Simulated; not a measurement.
ClFH₂SSn, SMILES [F][SnH]([SH])[Cl], a rigid scan of one bond length

Program: the DFT code, driven from Python.

Notebook, run cell by cell (the value of a cell's last expression is shown):

**Cell 1**
```python
import dft as az
from ase import Atoms
import matplotlib.pyplot as plt
import numpy as np

atoms = Atoms(["F", "Sn", "S", "Cl", "H", "H"], positions=[
    (-1.8823, 0.4297, -1.2906),
    (-0.2535, -0.0671, -0.4917),
    (0.0453, 1.156, 1.5547),
    (-0.228, -2.363, -0.0372),
    (1.0703, 0.2762, -1.6071),
    (1.2903, 0.5042, 1.8257),
])
clfh2ssn = az.Crystal.molecule_from_ase(atoms)
```

**Cell 2**
```python
symbols = [site.symbol for site in clfh2ssn.cartesian_sites]
start = np.array([site.position_ang for site in clfh2ssn.cartesian_sites])
axis = (start[2] - start[1]) / np.linalg.norm(start[2] - start[1])
moving = [2, 5]
lengths, energies = [2.114, 2.21, 2.307, 2.403, 2.499, 2.595, 2.691, 2.835], []
for length in lengths:
    xyz = start.copy()
    xyz[moving] += (length - np.linalg.norm(start[2] - start[1])) * axis
    point = az.Crystal.molecule()
    for symbol, xyz in zip(symbols, xyz):
        point = point.atom(symbol, xyz.tolist())
    model = point.calculation().basis(gaussian="def2-SVP").functional("pbe0", dispersion="d3bj")
    report = model.run(threads=1).report
    energies.append(report["free_energy_ev"])
    print(f"r = {length:6.3f} A  E = {energies[-1]:.5f} eV  <S^2> = {abs(report['mean_field']['state']['spin_squared']):.3f}")
```
Output:
```text
r =  2.114 A  E = -31920.58911 eV  <S^2> = 0.000
r =  2.210 A  E = -31921.07466 eV  <S^2> = 0.000
r =  2.307 A  E = -31921.31417 eV  <S^2> = 0.000
r =  2.403 A  E = -31921.37741 eV  <S^2> = 0.000
r =  2.499 A  E = -31921.32139 eV  <S^2> = 0.000
r =  2.595 A  E = -31921.18477 eV  <S^2> = 0.000
r =  2.691 A  E = -31920.99566 eV  <S^2> = 0.000
r =  2.835 A  E = -31920.65652 eV  <S^2> = 0.000
```

**Cell 3**
```python
fit = np.polynomial.Polynomial.fit(lengths, np.array(energies) - min(energies), 4).convert()
roots = [r.real for r in fit.deriv().roots() if abs(r.imag) < 1e-9 and fit.deriv(2)(r.real) > 0]
r_e = min(roots, key=lambda r: abs(r - lengths[int(np.argmin(energies))]))
print(f"minimum of the fit at {r_e:.4f} A, force constant {fit.deriv(2)(r_e):.2f} eV/A^2")
plt.figure(figsize=(4.5, 3))
plt.plot(lengths, np.array(energies) - min(energies), "o-")
plt.xlabel("bond length (A)")
plt.ylabel("E - E(min) (eV)")
plt.tight_layout()
plt.savefig("scan.png", dpi=100)
```
Output:
```text
minimum of the fit at 2.3988 A, force constant 13.24 eV/A^2
```

Caveats:
- Total energies depend on the basis set; only differences at equal settings carry meaning.
- The rest of the molecule is held rigid at a force-field or estimated start geometry, and the basis set is modest; single-reference methods fail as a bond breaks.
- def2 sets replace the cores of elements past krypton by effective core potentials.
- The orbitals are restricted, so S² is zero by construction.
- Hardware and time: 25 s on 1 thread of Arm Neoverse V1, on a shared host, peak memory 0.28 GiB.

(Lines on the test bed's own set-up are left out of the output.)
